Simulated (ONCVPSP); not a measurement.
# Pseudopotential generation for nickel: ONCV, PBE

Task: generate the file, and judge it by its errors in other configurations, its logarithmic derivatives, its ghosts and its cutoff.

The numbers are computed with ONCVPSP 4.0.1 (PBE, scalar-relativistic, spin-unpolarised reference atom).

### 1 The atom and the settings

The settings as typed:

```
element                 : nickel (Ni, Z = 28)
type                    : optimised norm-conserving Vanderbilt (ONCV)
frozen core             : [Ne]
valence charge          : 18
reference configuration : 3s2 3p6 3d8 4s2
partial waves           : 3s+4s: rc 1.35 bohr, ncon 4, nbas 7, qcut 7.8 1/bohr, 3 projectors, debl 3.4 Ha; 3p: rc 0.95 bohr, ncon 3, nbas 7, qcut 15.4 1/bohr, 2 projectors, debl 1.4 Ha; 3d: rc 1.15 bohr, ncon 3, nbas 7, qcut 14.4 1/bohr, 2 projectors, debl 1.4 Ha
local potential         : polynomial inside 0.95 bohr (lpopt 1, dvloc0 1 Ha)
core correction         : not asked for
```

An earlier all-electron run gives the scale for the radii.

All-electron outer shells of the reference configuration (PBE, scalar-relativistic, ld1.x):

| shell | level (eV) | outermost node (bohr) | outermost maximum (bohr) |
| --- | --- | --- | --- |
| 2p | -844.68 | – | 0.16 |
| 3s | -111.06 | 0.30 | 0.64 |
| 3p | -71.39 | 0.27 | 0.65 |
| 3d | -8.87 | – | 0.63 |
| 4s | -5.64 | 0.92 | 2.24 |
| 4p | -1.22 | 1.00 | 3.17 |

### 2 Generation

Ni.dat

```
# ATOM AND REFERENCE CONFIGURATION
# atsym  z   nc   nv     iexc    psfile
  Ni 28.00    3    4        4      upf
#
#   n    l    f
    1    0    2.00
    2    0    2.00
    2    1    6.00
    3    0    2.00
    3    1    6.00
    3    2    8.00
    4    0    2.00
#
# PSEUDOPOTENTIAL AND OPTIMIZATION
# lmax
    2
#
#   l,   rc,      ep,       ncon, nbas, qcut
    0    1.35    0.00    4    7    7.80
    1    0.95    0.00    3    7   15.40
    2    1.15    0.00    3    7   14.40
#
# LOCAL POTENTIAL
# lloc, lpopt,  rc(5),   dvloc0
    4    1    0.95    1.00
#
# VANDERBILT-KLEINMAN-BYLANDER PROJECTORs
# l, nproj, debl
    0    3    3.40
    1    2    1.40
    2    2    1.40
#
# MODEL CORE CHARGE
# icmod, fcfact, rcfact
    0    0.00    0.00
#
# LOG DERIVATIVE ANALYSIS
# epsh1, epsh2, depsh
   -6.00    5.00    0.04
#
# OUTPUT GRID
# rlmax, drl
    6.00    0.01
#
# TEST CONFIGURATIONS
# ncnf
    4
# nvcnf
#   n    l    f
    4
    3    0    2.00
    3    1    6.00
    3    2    8.00
    4    0    1.00
#
    4
    3    0    2.00
    3    1    6.00
    3    2    8.00
    4    0    0.00
#
    4
    3    0    2.00
    3    1    6.00
    3    2    7.00
    4    0    0.00
#
    4
    3    0    2.00
    3    1    5.00
    3    2    8.00
    4    0    2.00
#
```

Command:

```console
oncvpsp.x < Ni.dat > Ni.out
```

Output in Ni.out (without the consistency checks and plot data):

```text
ONCVPSP  (Optimized Norm-Conservinng Vanderbilt PSeudopotential)
scalar-relativistic version 4.0.1

#   n    l    f        energy (Ha)
    1    0    2.00    -3.0179302E+02
    2    0    2.00    -3.6081658E+01
    2    1    6.00    -3.1041524E+01
    3    0    2.00    -4.0813551E+00
    3    1    6.00    -2.6234603E+00
    3    2    8.00    -3.2611809E-01
    4    0    2.00    -2.0737762E-01

Reference configufation results
  iterations    31
  all-electron total energy (Ha)   -1.52053716D+03

Begin loop to  construct optimized pseudo wave functions
and semi-local pseudopoentials for all angular momenta

   Wellstate for l =  0  n =  6
     eigenvalue =   3.1926
     asymptotic potential =   3.6926
     half-point radius =  3.2597

Calculating optimized projector #   1

 for l=   0

    Fraction of norm inside rc  0.968875
    Optimizing pswf for qcut=   7.81 a_B^-1,  ecut=  30.50 Ha
    Residual kinetic energy error=  2.17D-05 Ha

    Energy error per electron        Cutoff
         Ha          eV             Ha
         0.01000     0.27211       11.30
         0.00100     0.02721       14.47
         0.00010     0.00272       25.33
         0.00001     0.00027       48.79

Calculating optimized projector #   2

 for l=   0

    Fraction of norm inside rc  0.052028
    Optimizing pswf for qcut=   7.81 a_B^-1,  ecut=  30.50 Ha
    Residual kinetic energy error=  4.24D-05 Ha

    Energy error per electron        Cutoff
         Ha          eV             Ha
         0.01000     0.27211        8.32
         0.00100     0.02721       12.18
         0.00010     0.00272       27.15
         0.00001     0.00027       57.41

Calculating optimized projector #   3

 for l=   0

    Fraction of norm inside rc  0.076436
    Optimizing pswf for qcut=   7.81 a_B^-1,  ecut=  30.50 Ha
    Residual kinetic energy error=  2.84D-04 Ha

    Energy error per electron        Cutoff
         Ha          eV             Ha
         0.01000     0.27211       10.25
         0.00100     0.02721       25.31
         0.00010     0.00272       35.00
         0.00001     0.00027       79.30

WARNING wellstate: negative energy specified for n= 4 l=  1
WARNING scattering state with energy  0.25000000
WARNING will be used for the first projector

   Wellstate for l =  1  n =  4
     eigenvalue =   0.2500
     asymptotic potential =   0.7500
     half-point radius =  3.2148

Calculating optimized projector #   1

 for l=   1

    Fraction of norm inside rc  0.749817
    Optimizing pswf for qcut=  15.39 a_B^-1,  ecut= 118.44 Ha
    Residual kinetic energy error=  1.30D-07 Ha

    Energy error per electron        Cutoff
         Ha          eV             Ha
         0.01000     0.27211       30.66
         0.00100     0.02721       58.24
         0.00010     0.00272       81.08
         0.00001     0.00027       95.59

Calculating optimized projector #   2

 for l=   1

    Fraction of norm inside rc  0.041539
    Optimizing pswf for qcut=  15.39 a_B^-1,  ecut= 118.44 Ha
    Residual kinetic energy error=  1.56D-08 Ha

    Energy error per electron        Cutoff
         Ha          eV             Ha
         0.01000     0.27211       23.61
         0.00100     0.02721       32.82
         0.00010     0.00272       64.67
         0.00001     0.00027       86.15

   Wellstate for l =  2  n =  4
     eigenvalue =   1.0739
     asymptotic potential =   1.5739
     half-point radius =  2.8443

Calculating optimized projector #   1

 for l=   2

    Fraction of norm inside rc  0.696700
    Optimizing pswf for qcut=  14.41 a_B^-1,  ecut= 103.84 Ha
    Residual kinetic energy error=  6.13D-07 Ha

    Energy error per electron        Cutoff
         Ha          eV             Ha
         0.01000     0.27211       63.50
         0.00100     0.02721       75.94
         0.00010     0.00272       85.93
         0.00001     0.00027       93.75

Calculating optimized projector #   2

 for l=   2

    Fraction of norm inside rc  0.108291
    Optimizing pswf for qcut=  14.41 a_B^-1,  ecut= 103.84 Ha
    Residual kinetic energy error=  2.65D-07 Ha

    Energy error per electron        Cutoff
         Ha          eV             Ha
         0.01000     0.27211       58.24
         0.00100     0.02721       72.72
         0.00010     0.00272       84.05
         0.00001     0.00027       92.80

Construct Vanderbilt / Kleinmman-Bylander projectors

B matrix Hermiticity error, ll=   0
   1   2    4.1111E-04
   1   3    8.3322E-04
   2   3   -1.2680E-04

  Orthonormal projector coefficients -5.5648E+01  6.4113E+00  1.2575E+00

B matrix Hermiticity error, ll=   1
   1   2    3.5983E-04

  Orthonormal projector coefficients  5.7272E+00 -1.9332E+00

B matrix Hermiticity error, ll=   2
   1   2    1.8472E-04

  Orthonormal projector coefficients -1.5060E+01 -3.6186E+00

Pseudoatom total energy -169.158502

Diagnostic tests using Vanderbilt-Kleinman-Bylander pseudopotentials
  1 or more projectors used as specified by nproj input data

   l    rcore       rmatch      e in        delta e   norm test  slope test

   0   1.3515116   1.3925464  -4.0813551   0.0000344   1.0001057   1.0000868
   0   1.3515116   1.3925464  -0.2073776   0.0000044   1.0000385   1.0000290
   0   1.3515116   1.3925464   3.1926224   0.0001004   1.0003427   1.0003427

   1   0.9552936   0.9842984  -2.6234603   0.0001086   1.0001577   1.0002546
   1   0.9552936   0.9842984   0.2500000   0.0002605   1.0004788   1.0004787

   2   1.1568373   1.1919613  -0.3261181  -0.0000143   1.0001259   1.0001234
   2   1.1568373   1.1919613   1.0738819  -0.0000035   1.0002970   1.0002970

 Testing for bound ghosts
   n   l    E NL Schr. Eq   E Basis Diag.   E Cutoff

       0                      -24.789202    144.86  WARNING - GHOST(-)
   1   0       -4.081321       -4.081320    144.86
   2   0       -0.207373       -0.097953    144.86

   2   1       -2.623352       -2.622535    243.83

   3   2       -0.326132       -0.317404    192.83

 Testing for highly-localized positive-energy ghosts
       l    <radius>/rc     E Basis Diag.   E Cutoff

Test configuration 0

   n   l     f        eae           eps        diff
   1   0  2.0000 -301.79302479
   2   0  2.0000  -36.08165790
   2   1  6.0000  -31.04152425
   3   0  2.0000   -4.08135507   -4.08132065    3.44D-05
   3   1  6.0000   -2.62346029   -2.62335165    1.09D-04
   3   2  8.0000   -0.32611809   -0.32613241   -1.43D-05
   4   0  2.0000   -0.20737762   -0.20737322    4.41D-06

    Total energies and differences
      AE_ref= -1.52053716D+03  AE_tst= -1.52053716D+03  dif=  0.00D+00
      PS_ref= -1.69158502D+02  PS_tst= -1.69158502D+02  dif=  3.89D-12
      PSP excitation error= -3.89D-12

Test configuration 1

   n   l     f        eae           eps        diff
   1   0  2.0000 -302.12970706
   2   0  2.0000  -36.41105929
   2   1  6.0000  -31.37153017
   3   0  2.0000   -4.41610021   -4.41568383    4.16D-04
   3   1  6.0000   -2.95872329   -2.95851234    2.11D-04
   3   2  8.0000   -0.65871516   -0.65889797   -1.83D-04
   4   0  1.0000   -0.48450941   -0.48443475    7.47D-05

    Total energies and differences
      AE_ref= -1.52053716D+03  AE_tst= -1.52019455D+03  dif=  3.43D-01
      PS_ref= -1.69158502D+02  PS_tst= -1.68815889D+02  dif=  3.43D-01
      PSP excitation error= -2.37D-06

Test configuration 2

   n   l     f        eae           eps        diff
   1   0  2.0000 -302.52322818
   2   0  2.0000  -36.79354193
   2   1  6.0000  -31.75492161
   3   0  2.0000   -4.80484065   -4.80398886    8.52D-04
   3   1  6.0000   -3.34774717   -3.34744959    2.98D-04
   3   2  8.0000   -1.04241554   -1.04287134   -4.56D-04

    Total energies and differences
      AE_ref= -1.52053716D+03  AE_tst= -1.51955692D+03  dif=  9.80D-01
      PS_ref= -1.69158502D+02  PS_tst= -1.68178337D+02  dif=  9.80D-01
      PSP excitation error=  7.73D-05

Test configuration 3

   n   l     f        eae           eps        diff
   1   0  2.0000 -303.27509033
   2   0  2.0000  -37.56643301
   2   1  6.0000  -32.52586860
   3   0  2.0000   -5.53382286   -5.53631632   -2.49D-03
   3   1  6.0000   -4.06840434   -4.06895179   -5.47D-04
   3   2  7.0000   -1.72953876   -1.72901435    5.24D-04

    Total energies and differences
      AE_ref= -1.52053716D+03  AE_tst= -1.51818005D+03  dif=  2.36D+00
      PS_ref= -1.69158502D+02  PS_tst= -1.66801239D+02  dif=  2.36D+00
      PSP excitation error= -1.49D-04

Test configuration 4

   n   l     f        eae           eps        diff
   1   0  2.0000 -302.59436246
   2   0  2.0000  -36.77440340
   2   1  6.0000  -31.74610675
   3   0  2.0000   -4.71125229   -4.71654180   -5.29D-03
   3   1  5.0000   -3.24625706   -3.24601631    2.41D-04
   3   2  8.0000   -0.91121179   -0.91204189   -8.30D-04
   4   0  2.0000   -0.55467192   -0.55468295   -1.10D-05

    Total energies and differences
      AE_ref= -1.52053716D+03  AE_tst= -1.51761471D+03  dif=  2.92D+00
      PS_ref= -1.69158502D+02  PS_tst= -1.66235305D+02  dif=  2.92D+00
      PSP excitation error= -7.45D-04
```

Run time: 4.3 s. Hardware: 1 thread, shared host.

The projector energies used in the p channel were -2.623, 0.250 Ha; the program set a typed value aside.

Partial waves on a coarse radial grid (AE all-electron, PS pseudo):

```
r (bohr)    3s AE   3s PS
   0.068   0.0289  0.2073
   0.135  -0.6163  0.4046
   0.202  -0.6231  0.5885
   0.270  -0.2230  0.7555
   0.338   0.2811  0.8978
   0.405   0.7142  1.0098
   0.473   1.0292  1.0924
   0.540   1.2126  1.1418
   0.608   1.2917  1.1603
   0.675   1.2907  1.1491
   0.742   1.2370  1.1125
   0.810   1.1495  1.0538
   0.878   1.0447  0.9790
   0.945   0.9353  0.8948
   1.013   0.8253  0.8036
   1.080   0.7223  0.7126
   1.148   0.6259  0.6226
   1.215   0.5400  0.5392
   1.283   0.4623  0.4622
   1.350   0.3950  0.3950
   1.418   0.3355  0.3354
   1.485   0.2847  0.2846
   1.553   0.2403  0.2403
   1.620   0.2030  0.2029
   1.688   0.1706  0.1705
   1.755   0.1435  0.1435
```

### 3 Transferability, from the output's test configurations

The tests as a table, with energies relative to 3s2 3p6 3d8 4s2.

| valence configuration | charge | ΔE all-electron (eV) | error AE − PS (meV) |
| --- | --- | --- | --- |
| 3s2 3p6 3d8 4s1 | +1 | 9.323 | -0.1 |
| 3s2 3p6 3d8 4s0 | +2 | 26.674 | +2.1 |
| 3s2 3p6 3d7 4s0 | +3 | 64.140 | -4.1 |
| 3s2 3p5 3d8 4s2 | +1 | 79.524 | -20 |

### 4 Scattering by logarithmic derivatives

Taken from the files of the generation run. The phase is arctan(r·R′/R) of the radial function R, unwrapped, with energies in Ha. A pole is an energy at which the radial function vanishes at the test radius. The pseudo phase is shifted by a multiple of π to meet the all-electron one at the reference energy. Levels narrower than the energy grid can be missing from the poles. The last column is the largest difference on the grid between −0.5 and +0.5 Ha.

| channel | radius (bohr) | reference (Ha) | poles AE | poles PS | window around the reference with phases within 0.05 rad (Ha) | largest difference near zero (rad) |
| --- | --- | --- | --- | --- | --- | --- |
| s | 1.37 | -0.21 | -3.70 | -3.70 | the whole range | 0.000 |
| p | 0.97 | -2.62 | 0.44 | 0.44 | the whole range | 0.000 |
| d | 1.17 | -0.33 | 1.01 | 1.01 | the whole range | 0.000 |

Phases (rad) along the scan:

```
E (Ha)    p AE    p PS    d AE    d PS
 -5.96   0.624   0.624   1.234   1.234
 -5.40   0.376   0.376   1.208   1.208
 -4.84   0.023   0.023   1.176   1.176
 -4.28  -0.392  -0.392   1.135   1.135
 -3.72  -0.753  -0.753   1.079   1.079
 -3.16  -1.009  -1.009   0.998   0.998
 -2.60  -1.182  -1.182   0.869   0.869
 -2.04  -1.302  -1.302   0.639   0.639
 -1.48  -1.389  -1.389   0.178   0.178
 -0.92  -1.455  -1.455  -0.543  -0.543
 -0.36  -1.509  -1.509  -1.080  -1.080
  0.20  -1.554  -1.554  -1.357  -1.357
  0.76  -1.593  -1.593  -1.517  -1.517
  1.32  -1.628  -1.628  -1.628  -1.628
  1.88  -1.662  -1.662  -1.721  -1.721
  2.44  -1.694  -1.694  -1.811  -1.811
  3.00  -1.727  -1.727  -1.913  -1.913
  3.56  -1.761  -1.761  -2.045  -2.044
  4.12  -1.797  -1.797  -2.240  -2.238
  4.68  -1.838  -1.838  -2.556  -2.549
```

### 5 Convergence and ghost test

From the same output: the cutoffs (Ha) at which the residual kinetic energy of the hardest occupied pseudo-wave falls to 1 and 0.1 mHa per electron are 76 Ha and 86 Ha.

The program's own ghost test: GHOST(-) flagged for s at -674.5 eV; no localised positive-energy state flagged.

Cutoff (Ha) at which the first wave of each channel reaches a given error (Ha per electron):

```
  error     s     p     d
1.0e-02  11.3  30.7  63.5
3.2e-03  12.9  35.4  69.9
1.0e-03  14.5  58.2  75.9
3.2e-04  17.9  71.8  81.2
1.0e-04  25.3  81.1  85.9
3.2e-05  29.3  89.1  90.1
1.0e-05  48.8  95.6  93.8
```

### 6 Summary of results

```
                                                quantity                         value
  cutoffs for 1 and 0.1 mHa per electron, occupied waves               76 Ha and 86 Ha
                                            bound ghosts               s at -674.55 eV
                                          GHOST(+) flags            none at low energy
                            largest test error (AE − PS)  -20 meV, for 3s2 3p5 3d8 4s2
largest phase difference near zero energy, channels read                     0.000 rad
                 projector energies reset by the program           p: -2.623, 0.250 Ha
```

**Reading.** A bound ghost (s) makes it unfit for use: electrons can fall into a state that the atom doesn't have. The worst unpolarised test, 3s2 3p5 3d8 4s2, is off by 20 meV on 79.5 eV; by total energies transferability rates as good. Atomic tests can pass in spite of a ghost, since they solve only for the levels asked. By its cutoff, 76 Ha for the looser tolerance, it is very hard. At the looser tolerance the 3d wave is the slowest; 3p needs 58 Ha. Near zero energy the phases of the channels with partial waves agree within 0.001 rad.
